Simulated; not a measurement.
# NaAuI2: one candidate of a structure search, part 3 of 3

The task: take a trial cell of NaAuI2 to zero force and stress.

DFT PBE, scalar-relativistic, plane waves, PAW. The steps go on from the part before.

### Step 5. Changed: preconditioner kerker_dos

input.yaml reads:

```yaml
crystal:
  lattice:
    - [5.7017928383, 0.0, 0.0]
    - [0.0, 5.7017928383, 0.0]
    - [0.0, 0.0, 4.2981002239]
  atoms:
    - { symbol: Na, position: [0.5, 0.5, 0.5] }
    - { symbol: Au, position: [0.0, 0.0, 0.0] }
    - { symbol: I, position: [0.5, 0.0, 0.0] }
    - { symbol: I, position: [0.0, 0.5, 0.0] }
basis:
  ecutwfc: 420
kpoints:
  mp_grid: { grid: [8, 8, 12] }
hamiltonian:
  xc: pbe
scf:
  occupations: { method: gaussian, width: 0.1 }
  mixing: { preconditioner: kerker_dos }
output:
  forces: true
  eigenvalues: true
  stress: true
```

The run is started by

```bash
$ dft run input.yaml --threads 1 --pin off --max-ram 2048MiB --backend cpu --events-out ev --progress --plain --runs-dir out
```

Log, cut to the lines that bear on the results:

```text
Warning: RAYON_NUM_THREADS=1 ignored (pool sized by the plan → 1); use --threads N
[...]
Pseudopotentials: kind: paw
Pseudopotential: Na, paw, valence charge 9, recommended cutoff 420 eV (normal), Na.paw
Pseudopotential: Au, paw, valence charge 19, recommended cutoff 420 eV (normal), Au.paw
Pseudopotential: I, paw, valence charge 17, recommended cutoff 420 eV (normal), I.paw
Functional definition: PBE
[...]
Crystal: 4 atoms, lattice volume = 139.733 Å³
[...]
--- Forces (eV/Å), atoms counted from 1 ---
  atom   1  Na     0.00000000    -0.00000000     0.00000000
  atom   2  Au    -0.00000000     0.00000000     0.00000000
  atom   3  I      0.00000000     0.00000000     0.00000000
  atom   4  I      0.00000000    -0.00000000     0.00000000
[...]
--- Stress (GPa, compression-positive) ---
        0.002956       0.000000       0.000000
        0.000000       0.002956       0.000000
        0.000000       0.000000       0.000618
  P = ⅓ Tr σ = 0.0022 GPa (0.022 kbar)
--- Band table (eV; the first three rows and the last of 105) ---
[...]
```

Wall time 28 s (1 thread of Arm Neoverse V1, shared host); peak memory 0.63 GiB.

```tsv
run	ending	energy change	pressure (GPa)	gap (eV)	force (eV/Å)	cycles	time
step 4	converged	0	0.0	0.00	0.00	-	2.8 min
variant	converged	0.0 meV/atom	0.0	0.00	0.00	6	28 s
```

The changed mixing doesn't alter the result here (within 0.5 meV/atom).

### Step 6. Outcome

This closing draws on all 3 parts. Changes of volume or cell count from the first structure of part 1.

```
                              quantity                                                                      value
symmetry at the end (tolerance 0.05 Å)                                               space group P4/mmm (No. 123)
                     conventional cell  a = 5.702 Å, b = 5.702 Å, c = 4.298 Å, α = 90.00°, β = 90.00°, γ = 90.00°
                                volume                                                              34.93 Å³/atom
              energy over the elements                                                              -0.51 eV/atom
                       gap on the mesh                                                               none (metal)
```

**Reading.** The space group P4/mmm (No. 123) is kept, and the volume per atom grows by 23.2 % from the first guess. A negative formation energy is needed for stability but isn't enough; other structures and compounds were not set against it here. No finished test with a distortion of lower symmetry is shown, so the end may be a saddle point. The runs treat Au, I without spin-orbit coupling.
